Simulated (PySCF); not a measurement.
# C2H5GeSi (SMILES [SiH2]C#[C][GeH3]) at UM06-L/cc-pVDZ

Aim: the vertical ionisation energy of C2H5GeSi at UM06-L/cc-pVDZ, from 2 runs. The job is set up through a Python script.

The results are computed with PySCF 2.14.0.

1 further run of the same task is left out (set aside as unsound or not needed).

### 1 The structure to begin with

C2H5GeSi has 9 atoms, charge 0, and is taken as a doublet. As SMILES, `[SiH2]C#[C][GeH3]`. The coordinates come from a PBE0-D4/def2-TZVP relaxation.

Bond lengths: Si1–C2 1.801 Å, C2–C3 1.218 Å, C3–Ge4 1.901 Å, Si1–H5 1.484 Å, Si1–H6 1.484 Å, Ge4–H7 1.533 Å, Ge4–H8 1.533 Å, Ge4–H9 1.533 Å. Some angles: Si1–C2–C3 174.7°, C2–C3–Ge4 179.2°, C2–Si1–H5 111.7°, C2–Si1–H6 111.7°, C3–Ge4–H7 108.6°, C3–Ge4–H8 108.5°, C3–Ge4–H9 108.5°, H5–Si1–H6 112.4°, H7–Ge4–H8 110.3°, H7–Ge4–H9 110.3°.

### 2 A single-point energy at UM06-L/cc-pVDZ

mol.xyz reads:

```xyz
9

Si     0.082100     2.336500    -1.455900
C      0.032400     0.807000    -0.505500
C      0.108500    -0.236500     0.118500
Ge     0.202100    -1.863500     1.097100
H     -0.734500     2.241800    -2.691100
H     -0.281900     3.510600    -0.624700
H      1.629300    -2.414600     0.994600
H     -0.796600    -2.855500     0.490500
H     -0.152800    -1.572100     2.559500
```

calc.py reads:

```python
from pyscf import gto, dft

mol = gto.M(
    atom='mol.xyz',
    spin=1,
    max_memory=1860,
    charge=0,
    verbose=3,
    basis='cc-pvdz',
)

calc0 = dft.UKS(mol, xc='m06-l')
calc0.grids.level = 5
calc0.conv_tol = 1e-10
calc0.kernel()
if not calc0.converged:
    calc0 = calc0.newton().run(calc0.mo_coeff, calc0.mo_occ)

energy = calc0.e_tot
print(f'total energy: {energy:.8f} hartree')
```

Started as:

```bash
$ OMP_NUM_THREADS=1 python calc.py
```

Standard output:

```text
WARN: HOMO -0.189504022381893 >= LUMO -0.189504022381894

converged SCF energy = -2445.49793715865  <S^2> = 0.75778925  2S+1 = 2.0077741
total energy: -2445.49793716 hartree
```

Wall time 98 s (1 thread of Intel Xeon 6975P-C (Granite Rapids), shared host); peak memory 0.56 GiB.

### 3 The singlet cation, same level

run.py reads:

```python
from pyscf import gto, dft

mol = gto.M(
    atom=[
    ('Si', (0.082100, 2.336500, -1.455900)),
    ('C', (0.032400, 0.807000, -0.505500)),
    ('C', (0.108500, -0.236500, 0.118500)),
    ('Ge', (0.202100, -1.863500, 1.097100)),
    ('H', (-0.734500, 2.241800, -2.691100)),
    ('H', (-0.281900, 3.510600, -0.624700)),
    ('H', (1.629300, -2.414600, 0.994600)),
    ('H', (-0.796600, -2.855500, 0.490500)),
    ('H', (-0.152800, -1.572100, 2.559500)),
],
    spin=0,
    charge=1,
    verbose=3,
    basis='cc-pvdz',
    max_memory=1860,
)

mf = dft.RKS(mol)
mf.xc = 'm06-l'
mf.conv_tol = 1e-10
mf.grids.level = 5
mf.kernel()
if not mf.converged:
    mf = mf.newton().run(mf.mo_coeff, mf.mo_occ)

e_tot = mf.e_tot
print('E = %.10f Eh' % e_tot)
```

Started as:

```bash
$ OMP_NUM_THREADS=1 python run.py
```

Standard output:

```text
converged SCF energy = -2445.20898226521
E = -2445.2089822652 Eh
```

Run time: 36 s. Hardware: 1 thread of Intel Xeon 6975P-C (Granite Rapids), shared host; peak memory 0.52 GiB.

### 4 What came out

At UM06-L/cc-pVDZ:

| quantity | value |
| --- | --- |
| doublet C2H5GeSi: total energy | -2445.49794 Eh |
| doublet C2H5GeSi: dipole moment | 0.60 D |
| doublet C2H5GeSi: HOMO energy (highest over α and β) | -5.14 eV |
| doublet C2H5GeSi: LUMO energy (lowest over α and β) | -3.47 eV |
| doublet C2H5GeSi: ⟨S²⟩ | 0.758 |
| singlet cation: total energy | -2445.20898 Eh |
| singlet cation: HOMO energy | -12.20 eV |
| singlet cation: LUMO energy | -10.38 eV |
| singlet cation: HOMO–LUMO gap | 1.82 eV |
| vertical ionisation energy (to the singlet cation) | 7.863 eV |

**Reading.** Removing an electron at fixed nuclei costs 7.86 eV (759 kJ/mol). Only the singlet of the ionised species was computed; a triplet could lie lower.
